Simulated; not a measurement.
# Ni2Pt: a trial structure relaxed

Aim: relax Ni2Pt from this start, fluorite type (Fm-3m, No. 225), and see where it ends.

Method: DFT PBE, scalar-relativistic, plane waves, PAW.

### 1 The system as given

Symmetry: Fm-3m, No. 225, cubic system. Conventional cell: a = 5.139 Å, b = 5.139 Å, c = 5.139 Å, α = 90.00°, β = 90.00°, γ = 90.00°. Around Ni (site symmetry -43m) lie 4 Pt at 2.23 Å. Around Pt (site symmetry m-3m) lie 8 Ni at 2.23 Å.

As a file:

```cif
data_structure
_symmetry_space_group_name_H-M 'Fm-3m'
_symmetry_Int_Tables_number 225
_cell_length_a 5.1392
_cell_length_b 5.1392
_cell_length_c 5.1392
_cell_angle_alpha 90.000
_cell_angle_beta 90.000
_cell_angle_gamma 90.000
_cell_volume 135.73
loop_
_atom_site_label
_atom_site_type_symbol
_atom_site_symmetry_multiplicity
_atom_site_Wyckoff_symbol
_atom_site_fract_x
_atom_site_fract_y
_atom_site_fract_z
_atom_site_occupancy
Ni1 Ni 8 c 0.25000 0.75000 0.75000 1
Pt1 Pt 4 a 0.00000 0.00000 0.00000 1
```

### 2 A first look at the start

input.yaml reads:

```yaml
crystal:
  lattice:
    - [0.0, 2.5695887893, 2.5695887893]
    - [2.5695887893, 0.0, 2.5695887893]
    - [2.5695887893, 2.5695887893, 0.0]
  atoms:
    - { symbol: Ni, position: [0.25, 0.25, 0.25], spin: 2.0 }
    - { symbol: Ni, position: [0.75, 0.75, 0.75], spin: 2.0 }
    - { symbol: Pt, position: [0.0, 0.0, 0.0] }
basis:
  ecutwfc: 420
kpoints:
  mp_grid: { grid: [6, 6, 6] }
hamiltonian:
  xc: pbe
scf:
  occupations: { method: gaussian, width: 0.1 }
  lower_state_search: "off"
output:
  forces: true
  stress: true
  eigenvalues: true
  populations: true
magnetization:
  spin_polarized: true
```

Launch:

```sh
$ dft run input.yaml --threads 1 --pin off --max-ram 2560MiB --backend cpu --events-out ev --progress --plain --runs-dir out
```

Log, shortened:

```text
Warning: RAYON_NUM_THREADS=1 ignored (pool sized by the plan → 1); use --threads N
[...]
Pseudopotentials: kind: paw
Pseudopotential: Ni, paw, valence charge 18, recommended cutoff 420 eV (normal), Ni.paw
Pseudopotential: Pt, paw, valence charge 18, recommended cutoff 420 eV (normal), Pt.paw
Functional definition: PBE
[...]
Crystal: 3 atoms, lattice volume = 33.933 Å³
Basis set: ecut = 420 eV, 645 PW (Γ), exchange–correlation on 50×50×50 points (8 copies of the dense FFT grid, shifted against one another)
Bands: 35, of which v1, the nominal top of the filled ones, is band 27 counted from 1 (26 counted from 0)
Symmetry: 48 space group operations
Space group: Fm-3m (ITA 225), of the structure as read, at distance tolerance 3.2e-5 Å
Magnetic group: BNS 225.116 (UNI 1618), of the structure as read, at distance tolerance 3.2e-5 Å
k-points: 16 of 216
[...]
Starting moments: Σ|m| = 4 μB on 2 of 3 sites
[...]
SCF iter   1: F=—  HF=-24199.848664 eV  |F-HF|=—  |Δ(HF+E_count)|=         —  Δρ=2.55e-1 (↑8.03e-2 ↓2.55e-1)  dr2=1.70e1  dr2_m=7.35e0  M=1.665 μB ∫|m|=1.704 μB  β_m=0.30  ethr=3.10e-3  ⟨swp⟩=6.0  Hψ=3901  notcnv=0
[...]
spin=Collinear: Kerker preconditioning applied to the charge; magnetization (m = ρ↑ − ρ↓) channel mixes plain (no charge-response kernel on spin).
[...]
spin-set hold released at iteration 3 (the charge has settled, or the pull on large starting moments outlasts its swing): the magnetisation degrees of freedom join the quasi-Newton model from the next iteration; the mixer history was flushed
[...]
SCF iter  15: F=-24198.257198 eV  HF=-24198.257198 eV  |F-HF|=4.51e-10  |Δ(HF+E_count)|=   4.20e-9  Δρ=1.89e-6 (↑1.89e-6 ↓6.09e-7)  dr2=8.41e-10  dr2_m=2.72e-10  M=0.697 μB ∫|m|=0.722 μB  ethr=2.85e-11  ⟨swp⟩=2.4  Hψ=3395  notcnv=0
[...]
SCF converged after 15 iterations
Magnetization: 0.6965 μB (27.3483 up, 26.6517 down)
Absolute magnetization: 0.7220 μB (∫|ρ↑−ρ↓|, with the PAW one-centre terms)
Spin contamination: 0.0020 ħ² per cell (⟨S²⟩ above its minimum at these occupations)
Per-site moments (μB) at R_I (Å): [(0.2711171366818962, 0.9179482821355686), (0.27111713668189646, 0.9179482821355686), (0.14579914402798763, 0.9179482821355686)]
Free energy (F): -24198.257198 eV
[...]
E sigma→0 (E₀):  -24198.244984 eV
Entropy (-TS):   -0.024426 eV (-8.142 meV/atom)
Fermi energy:    22.692230 eV
[...]
--- Forces (eV/Å), atoms counted from 1 ---
  atom   1  Ni     0.00000000     0.00000000    -0.00000000
  atom   2  Ni    -0.00000000     0.00000000    -0.00000000
  atom   3  Pt    -0.00000000     0.00000000     0.00000000
[...]
--- Stress (GPa, compression-positive) ---
      101.167024      -0.000000       0.000000
        0.000000     101.167024      -0.000000
       -0.000000       0.000000     101.167024
  P = ⅓ Tr σ = 101.1670 GPa (1011.670 kbar)
--- Band table (eV; the first three rows and the last of 32) ---
[...]
--- Löwdin populations: 3 sites ---
  site symbol       q [e]    m [muB]
     0     Ni     17.7720     0.2622
     1     Ni     17.7720     0.2622
     2     Pt     17.9610     0.1817
  spilling = 0.009166 (of n_electrons = 54.000000)
```

It took 7 s on 1 thread of AMD EPYC 7R43 (Zen 3), shared host; peak memory 0.35 GiB.

Per atom:

```csv
atom,moment in the atom's sphere (μB),Löwdin electrons
Ni1,0.27,17.77
Ni2,0.27,17.77
Pt3,0.15,17.96
```

The Löwdin counts miss 0.50 of the 54 electrons, which the atomic orbitals do not span, so they are no charges.

Read-out: pressure 101.2 GPa, largest force 0.00 eV/Å, gap on this mesh none (metal). With stress or forces this large, a rough relaxation on a coarse mesh goes ahead of the careful one.

### 3 Rough relaxation on the coarse mesh

Edit input.yaml of step 2 so:

```diff
@@ -6,5 +6,5 @@
   atoms:
-    - { symbol: Ni, position: [0.25, 0.25, 0.25], spin: 2.0 }
-    - { symbol: Ni, position: [0.75, 0.75, 0.75], spin: 2.0 }
-    - { symbol: Pt, position: [0.0, 0.0, 0.0] }
+    - { symbol: Ni, position: [0.25, 0.25, 0.25], spin: 0.3 }
+    - { symbol: Ni, position: [0.75, 0.75, 0.75], spin: 0.3 }
+    - { symbol: Pt, position: [0.0, 0.0, 0.0], spin: 0.16 }
 basis:
@@ -25 +25,6 @@
   spin_polarized: true
+relax:
+  adjacent_minimum: "off"
+  f_tol: 0.04
+  max_steps: 70
+  cell: { stress_tol: 0.4 }
```

Launch:

```sh
$ dft run input.yaml --threads 1 --pin off --max-ram 2560MiB --backend cpu --events-out ev --progress --plain --runs-dir out
```

Log:

```text
Warning: RAYON_NUM_THREADS=1 ignored (pool sized by the plan → 1); use --threads N
Engine: dft, x86_64-unknown-linux-gnu
Pseudopotentials: kind: paw
Pseudopotential: Ni, paw, valence charge 18, recommended cutoff 420 eV (normal), Ni.paw
Pseudopotential: Pt, paw, valence charge 18, recommended cutoff 420 eV (normal), Pt.paw
Functional definition: PBE
  parameter kappa = 0.804
  parameter beta = 0.06672455060314922
  exchange = pbe_x(kappa = kappa, mu = beta*pi^2/3)
  correlation = pbe_c(beta = beta)
Crystal: 3 atoms, lattice volume = 33.933 Å³
Basis set: ecut = 420 eV, 645 PW (Γ), exchange–correlation on 50×50×50 points (8 copies of the dense FFT grid, shifted against one another)
Bands: 33, of which v1, the nominal top of the filled ones, is band 27 counted from 1 (26 counted from 0)
Symmetry: 48 space group operations
Space group: Fm-3m (ITA 225), of the structure as read, at distance tolerance 3.2e-5 Å
Magnetic group: BNS 225.116 (UNI 1618), of the structure as read, at distance tolerance 3.2e-5 Å
k-points: 16 of 216
Non-local potential: Ni, projectors of the file, l = 0: 3, l = 1: 2, l = 2: 3, l = 3: 1
Non-local potential: Pt, projectors of the file, l = 0: 3, l = 1: 2, l = 2: 2, l = 3: 1
PAW form: soft (Blöchl's): semilocal exchange-correlation on the pseudo side does not see the compensation charge
PAW one-centre angular grid: Ni, 590 points (default); XC on 64 Gauss nodes
PAW one-centre angular grid: Pt, 590 points (default); XC on 64 Gauss nodes
Initial density: superposition of atomic densities (chi_scale 0.1, normalization cell)
Starting moments: Σ|m| = 0.76 μB on 3 of 3 sites
Initial wavefunctions: pseudopotential atomic-orbital guess
Functional: x = pbe(κ = 0.804, μ = 0.2195149727645171), c = pbe(β = 0.06672455060314922)
SCF iter   1: F=—  HF=-24201.019799 eV  |F-HF|=—  |Δ(HF+E_count)|=         —  Δρ=1.33e-1 (↑1.08e-1 ↓1.33e-1)  dr2=2.01e1  dr2_m=5.53e-2  M=0.707 μB ∫|m|=0.707 μB  β_m=0.30  ethr=3.10e-3  ⟨swp⟩=5.7  Hψ=3615  notcnv=0
preconditioner: auto → Kerker (q_TF=auto, 2.948 Å⁻¹)  [metal: Δε(μ)=0.034 eV  Ē_g=10.159 eV  σ=0.100 eV  W_gap=0.19  n_scr=14 (ndim 8)  ℏωp=34.9 eV  f_vac=0.000  D(μ)=6.62/eV (n_scr^D=112)]
spin=Collinear: Kerker preconditioning applied to the charge; magnetization (m = ρ↑ − ρ↓) channel mixes plain (no charge-response kernel on spin).
SCF iter   2: F=—  HF=-24198.669284 eV  |F-HF|=—  |Δ(HF+E_count)|=    2.35e0  Δρ=3.58e-2 (↑3.54e-2 ↓3.58e-2)  dr2=9.93e-1  dr2_m=1.81e-3  M=0.645 μB ∫|m|=0.648 μB  β_m=0.30  ethr=3.10e-3  ⟨swp⟩=3.0  Hψ=2305  notcnv=0  defer=37
SCF iter   3: F=—  HF=-24198.358788 eV  |F-HF|=—  |Δ(HF+E_count)|=   3.10e-1  Δρ=2.10e-2 (↑1.96e-2 ↓2.10e-2)  dr2=5.88e-1  dr2_m=2.69e-3  M=0.592 μB ∫|m|=0.600 μB  β_m=0.30  ethr=1.84e-3  ⟨swp⟩=2.4  Hψ=1775  notcnv=0  defer=36
SCF iter   4: F=—  HF=-24198.250964 eV  |F-HF|=—  |Δ(HF+E_count)|=   1.08e-1  Δρ=9.94e-3 (↑7.34e-3 ↓9.94e-3)  dr2=6.41e-2  dr2_m=2.04e-3  M=0.593 μB ∫|m|=0.605 μB  β_m=0.30  ethr=1.09e-3  ⟨swp⟩=2.0  Hψ=1651  notcnv=0  defer=36
SCF iter   5: F=—  HF=-24198.256116 eV  |F-HF|=—  |Δ(HF+E_count)|=   5.15e-3  Δρ=4.40e-3 (↑2.46e-3 ↓4.40e-3)  dr2=1.41e-2  dr2_m=1.50e-3  M=0.603 μB ∫|m|=0.616 μB  β_m=0.30  ethr=1.19e-4  ⟨swp⟩=2.1  Hψ=2034  notcnv=0  defer=34
SCF iter   6: F=—  HF=-24198.254006 eV  |F-HF|=—  |Δ(HF+E_count)|=   2.11e-3  Δρ=2.97e-3 (↑2.51e-3 ↓2.97e-3)  dr2=5.27e-3  dr2_m=7.95e-4  M=0.605 μB ∫|m|=0.619 μB  β_m=0.30  ethr=2.60e-5  ⟨swp⟩=1.6  Hψ=1058  notcnv=0  defer=34
SCF iter   7: F=—  HF=-24198.256074 eV  |F-HF|=—  |Δ(HF+E_count)|=   2.07e-3  Δρ=2.18e-3 (↑2.18e-3 ↓1.04e-3)  dr2=1.72e-3  dr2_m=3.45e-4  M=0.602 μB ∫|m|=0.618 μB  β_m=0.30  ethr=9.76e-6  ⟨swp⟩=2.0  Hψ=1761  notcnv=0  defer=34
Mixer restart at iter 7: flushing history
spin-set hold released at iteration 7 (site moments contracting): the magnetisation degrees of freedom join the quasi-Newton model from the next iteration; the mixer history was flushed
SCF iter   8: F=—  HF=-24198.256490 eV  |F-HF|=—  |Δ(HF+E_count)|=   4.17e-4  Δρ=1.36e-3 (↑1.36e-3 ↓7.70e-4)  dr2=3.25e-4  dr2_m=2.62e-4  M=0.604 μB ∫|m|=0.621 μB  β_m=0.60  ethr=3.18e-6  ⟨swp⟩=1.1  Hψ=1023  notcnv=0  defer=34
SCF iter   9: F=—  HF=-24198.257214 eV  |F-HF|=—  |Δ(HF+E_count)|=   7.24e-4  Δρ=1.68e-3 (↑1.68e-3 ↓8.43e-4)  dr2=1.35e-3  dr2_m=6.06e-5  M=0.608 μB ∫|m|=0.629 μB  β_m=0.53  ethr=6.01e-7  ⟨swp⟩=2.0  Hψ=1891  notcnv=0  defer=34
SCF iter  10: F=—  HF=-24198.257059 eV  |F-HF|=—  |Δ(HF+E_count)|=   1.55e-4  Δρ=9.71e-4 (↑3.32e-4 ↓9.71e-4)  dr2=1.87e-4  dr2_m=1.04e-4  M=0.615 μB ∫|m|=0.636 μB  β_m=0.76  ethr=6.01e-7  ⟨swp⟩=2.0  Hψ=1799  notcnv=0  defer=34
SCF iter  11: F=—  HF=-24198.257081 eV  |F-HF|=—  |Δ(HF+E_count)|=   2.20e-5  Δρ=5.24e-4 (↑4.53e-4 ↓5.24e-4)  dr2=1.24e-5  dr2_m=7.24e-5  M=0.626 μB ∫|m|=0.647 μB  β_m=0.35  ethr=3.47e-7  ⟨swp⟩=2.1  Hψ=1410  notcnv=0  defer=34
SCF iter  12: F=—  HF=-24198.257147 eV  |F-HF|=—  |Δ(HF+E_count)|=   6.58e-5  Δρ=3.90e-4 (↑3.90e-4 ↓3.82e-4)  dr2=1.03e-7  dr2_m=4.62e-5  M=0.641 μB ∫|m|=0.663 μB  β_m=0.49  ethr=2.30e-8  ⟨swp⟩=2.0  Hψ=1527  notcnv=0  defer=34
SCF iter  13: F=—  HF=-24198.257184 eV  |F-HF|=—  |Δ(HF+E_count)|=   3.75e-5  Δρ=2.92e-4 (↑2.92e-4 ↓1.14e-4)  dr2=1.27e-5  dr2_m=1.13e-5  M=0.668 μB ∫|m|=0.692 μB  β_m=0.91  ethr=1.91e-10  ⟨swp⟩=3.8  Hψ=2884  notcnv=0  defer=34
SCF iter  14: F=—  HF=-24198.257197 eV  |F-HF|=—  |Δ(HF+E_count)|=   1.29e-5  Δρ=9.63e-5 (↑7.32e-5 ↓9.63e-5)  dr2=7.59e-6  dr2_m=6.10e-8  M=0.697 μB ∫|m|=0.722 μB  β_m=0.96  ethr=1.91e-10  ⟨swp⟩=4.1  Hψ=2998  notcnv=0  defer=34
SCF iter  15: F=—  HF=-24198.257198 eV  |F-HF|=—  |Δ(HF+E_count)|=   7.81e-7  Δρ=8.64e-5 (↑5.74e-5 ↓8.64e-5)  dr2=5.25e-6  dr2_m=7.19e-8  M=0.696 μB ∫|m|=0.721 μB  β_m=0.98  ethr=1.91e-10  ⟨swp⟩=2.0  Hψ=1891  notcnv=0  defer=34
iter 16 did not close the SCF: its close was put off for a magnetic moment that had not settled (scf_convergence_deferred on its scf_iter line)
SCF iter  16: F=-24198.257197 eV  HF=-24198.257198 eV  |F-HF|=3.51e-8  |Δ(HF+E_count)|=   5.29e-7  Δρ=8.49e-6 (↑5.71e-6 ↓8.49e-6)  dr2=6.55e-8  dr2_m=5.93e-9  M=0.697 μB ∫|m|=0.722 μB  β_m=0.96  ethr=1.85e-10  ⟨swp⟩=8.5  Hψ=5144  notcnv=0
SCF iter  17: F=-24198.257198 eV  HF=-24198.257198 eV  |F-HF|=1.74e-9  |Δ(HF+E_count)|=   2.51e-9  Δρ=2.97e-6 (↑2.97e-6 ↓9.04e-7)  dr2=2.00e-9  dr2_m=7.91e-10  M=0.696 μB ∫|m|=0.721 μB  ethr=1.21e-10  ⟨swp⟩=2.2  Hψ=3513  notcnv=0
SCF 1 converged in 17 iterations: F = -24198.257198 eV  dr2 = 2.00e-9
relax step   1: F+E_penalty+E_count = -24198.25719750 eV  Δ(F+E_penalty+E_count) = +0.000e0 eV  max|allowed force component| = 6.168e-17 eV/Å  Δτ_max = 0.0000 Å  P = +101.167 GPa  Ω = 33.933 Å³  (17 SCF iters, dr2 threshold 1.00e-7 eV, accepted)
[... from here on, the SCF cycles and remarks between the steps are left out ...]
relax step   2: F+E_penalty+E_count = -24200.41596111 eV  Δ(F+E_penalty+E_count) = -2.159e0 eV  max|allowed force component| = 1.403e-16 eV/Å  Δτ_max = 0.0000 Å  P = +39.258 GPa  Ω = 39.141 Å³  energy of the carried Pulay correction = -3.849e-3 eV  (15 SCF iters, dr2 threshold 3.00e-7 eV, accepted)
relax step   3: F+E_penalty+E_count = -24201.04833502 eV  Δ(F+E_penalty+E_count) = -6.324e-1 eV  max|allowed force component| = 1.187e-16 eV/Å  Δτ_max = 0.0000 Å  P = +11.280 GPa  Ω = 43.348 Å³  energy of the carried Pulay correction = -6.582e-3 eV  (11 SCF iters, dr2 threshold 3.00e-7 eV, accepted)
relax step   4: F+E_penalty+E_count = -24201.12182797 eV  Δ(F+E_penalty+E_count) = -7.349e-2 eV  max|allowed force component| = 1.665e-16 eV/Å  Δτ_max = 0.0000 Å  P = -2.695 GPa  Ω = 46.374 Å³  energy of the carried Pulay correction = -8.373e-3 eV  (11 SCF iters, dr2 threshold 3.00e-7 eV, accepted)
relax step   5: F+E_penalty+E_count = -24201.12769379 eV  Δ(F+E_penalty+E_count) = -5.866e-3 eV  max|allowed force component| = 1.619e-16 eV/Å  Δτ_max = 0.0000 Å  P = +0.063 GPa  Ω = 45.712 Å³  energy of the carried Pulay correction = -7.993e-3 eV  (8 SCF iters, dr2 threshold 3.00e-7 eV, accepted)
relax step   6: F+E_penalty+E_count = -24201.18194214 eV  Δ(F+E_penalty+E_count) = -5.425e-2 eV  max|allowed force component| = 9.406e-17 eV/Å  Δτ_max = 0.0000 Å  P = +2.740 GPa  Ω = 45.712 Å³  stress off target by 2.74e0 GPa  SCF on the basis re-selected at this cell (its energy is not comparable with the rows above)  (9 SCF iters)
relax step   7: F+E_penalty+E_count = -24201.18822381 eV  Δ(F+E_penalty+E_count) = -6.282e-3 eV  max|allowed force component| = 1.218e-16 eV/Å  Δτ_max = 0.0000 Å  P = +0.551 GPa  Ω = 46.358 Å³  energy of the carried Pulay correction = -2.892e-4 eV  (7 SCF iters, dr2 threshold 3.00e-7 eV, accepted)
relax step   8: F+E_penalty+E_count = -24201.18843802 eV  Δ(F+E_penalty+E_count) = -2.142e-4 eV  max|allowed force component| = 1.342e-16 eV/Å  Δτ_max = 0.0000 Å  P = +0.062 GPa  Ω = 46.510 Å³  energy of the carried Pulay correction = -3.654e-4 eV  (6 SCF iters, dr2 threshold 3.00e-7 eV, accepted)
relax step   9: F+E_penalty+E_count = -24201.18876223 eV  Δ(F+E_penalty+E_count) = -3.242e-4 eV  max|allowed force component| = 1.156e-16 eV/Å  Δτ_max = 0.0000 Å  P = +0.033 GPa  Ω = 46.510 Å³  stress off target by 3.31e-2 GPa  SCF on the basis re-selected at this cell (its energy is not comparable with the rows above)  (8 SCF iters)
basis re-selected at this cell: Δ(F+E_penalty+E_count) = -3.242e-4 eV, ΔP = -0.029 GPa vs the last step (what re-selecting the basis moved, of the pressure what is left beyond the Pulay correction that the steps carried, after the strain that the cell walked since its last selection, with what the two solves' SCF thresholds leave and, on support functions, any second-order correction that the steps lacked; it is no measure of the basis error at this ecutwfc). This SCF's stress stands 3.31e-2 GPa from its target on what of the cell is left free (relax.cell.stress_tol is 4.00e-1 GPa) and its largest allowed force component is 1.16e-16 eV/Å (relax.f_tol is 4.00e-2 eV/Å): within both
SCF converged after 8 iterations
Magnetization: 1.8784 μB (27.9392 up, 26.0608 down)
Absolute magnetization: 2.0013 μB (∫|ρ↑−ρ↓|, with the PAW one-centre terms)
Spin contamination: 0.0171 ħ² per cell (⟨S²⟩ above its minimum at these occupations)
Per-site moments (μB) at R_I (Å): [(0.7675609816119957, 1.0196677561776037), (0.7675609816119959, 1.0196677561776035), (0.3736149953270606, 1.0196677561776035)]
Free energy (F): -24201.188762 eV
Harris-Foulkes:  -24201.188762 eV  (|F-HF|=3.38e-10)
Internal energy: -24201.159330 eV  (E = F + TS)
E sigma→0 (E₀):  -24201.174046 eV
Entropy (-TS):   -0.029432 eV (-9.811 meV/atom)
Fermi energy:    15.027673 eV
--- Per-component energies (eV) ---
  E_band       = -946.167138
  E_kinetic    = 1199.448095
  E_local      = -10061.330825  (includes V_loc(G=0)·N_el)
  E_nonlocal   = 1477.697861
  E_hartree    = 4152.432215
  E_xc         = -428.673969
  E_vxc        = -517.774692  (∫ρ·V_xc dr)
  E_paw        = -12718.777278  (= ΣΔE_a)
  E_vpaw       = -1349.074661  (= ΣTr[D̂ρ^β])
  E_aug_tail   = 0.001093  (compensation charges beyond the density's cutoff)
  E_ewald      = -7821.956522
  E_smearing   = -0.029432  (= −TS)
  E_closure    = 0.000000  (closes the sum)
  Σ components = -24201.188762   (vs F -24201.188762, Δ=0.00e0)
--- Forces (eV/Å), atoms counted from 1 ---
  atom   1  Ni     0.00000000     0.00000000     0.00000000
  atom   2  Ni    -0.00000000    -0.00000000     0.00000000
  atom   3  Pt    -0.00000000     0.00000000    -0.00000000
  max |Σ_I F_I| component: 9.25e-17 eV/Å
--- Stress (GPa, compression-positive) ---
        0.033086       0.000000      -0.000000
        0.000000       0.033086       0.000000
       -0.000000       0.000000       0.033086
  P = ⅓ Tr σ = 0.0331 GPa (0.331 kbar)
--- Band table (eV; the first three rows and the last of 32) ---
  k-point 0 ↑: bands = ["-88.4051", "-88.4003", "-83.3965", "-48.8042", "-48.8042", "-48.8042", "-48.7854", "-48.7854", "-48.7854", "-37.6461", "-37.6461", "-37.6461", "7.0436", "10.7107", "10.7107", "10.8768", "10.8768", "10.8768", "12.3733", "12.3733", "12.3733", "14.0618", "14.0618", "14.0618", "14.1328", "14.1328", "14.3938", "14.3938", "23.9903", "24.8848", "24.8848", "24.8848", "24.9113"]
[... 3 lines left out ...]
--- Relaxed structure (7 steps of the walk, 7 accepted, 2 SCFs on fresh bases) ---
  F+E_penalty+E_count = -24201.18876223 eV   max|allowed force component| = 1.156e-16 eV/Å   (the final SCF, on the basis selected at the relaxed cell)
  cell:  # Å, volume = 46.5096 Å³
    - [-1.3247969166507508e-33, 2.8543294715787697, 2.8543294715787697]
    - [2.8543294715787697, -1.681472582757647e-33, 2.8543294715787697]
    - [2.8543294715787697, 2.8543294715787697, 2.5476860164477955e-34]
  atoms:
    - { symbol: Ni, position: [0.24999999999999997, 0.24999999999999997, 0.24999999999999997] }
    - { symbol: Ni, position: [0.7499999999999998, 0.7499999999999998, 0.7499999999999998] }
    - { symbol: Pt, position: [-1.3150239643499248e-33, 9.212714889765947e-34, 2.1548383979452568e-34] }
--- Löwdin populations: 3 sites ---
  site symbol       q [e]    m [muB]
     0     Ni     17.7088     0.7526
     1     Ni     17.7088     0.7526
     2     Pt     18.1122     0.4139
  spilling = 0.008707 (of n_electrons = 54.000000)
```

Run time: 32 s. Hardware: 1 thread of AMD EPYC 7R43 (Zen 3), shared host; peak memory 0.39 GiB.

The steps of the relaxation:

```csv
step,energy from step 1 (eV/cell),largest force component (eV/Å),pressure (GPa),volume (Å³)
1,0.0000,0.0000,101.17,33.93
2,-2.1588,0.0000,39.26,39.14
3,-2.7911,0.0000,11.28,43.35
4,-2.8646,0.0000,-2.69,46.37
5,-2.8705,0.0000,0.06,45.71
6,-2.9247,0.0000,2.74,45.71
7,-2.9310,0.0000,0.55,46.36
8,-2.9312,0.0000,0.06,46.51
9,-2.9316,0.0000,0.03,46.51
```

Step 1 is the start. Steps 6, 9 each repeat the geometry before them on a plane-wave basis chosen anew, so the energy can jump there without any move.

Lengths and angles in the start's conventional setting:

|  | before | after | change |
| --- | --- | --- | --- |
| a (Å) | 5.139 | 5.709 | +11.1 % |
| b (Å) | 5.139 | 5.709 | +11.1 % |
| c (Å) | 5.139 | 5.709 | +11.1 % |
| volume (Å³/atom) | 11.31 | 15.50 | +37.1 % |
| shortest distance (Å) | 2.225 | 2.472 | +11.1 % |
| space group (0.01 Å) | Fm-3m | Fm-3m | same |

Forces and stress were held to the start's 48 operations: a distortion of lower symmetry was not tested.

Per atom:

```csv
atom,moment in the atom's sphere (μB),Löwdin electrons
Ni1,0.77,17.71
Ni2,0.77,17.71
Pt3,0.37,18.11
```

The Löwdin counts miss 0.47 of the 54 electrons, which the atomic orbitals do not span, so they are no charges.

(Part 1 of 2 ends here.)
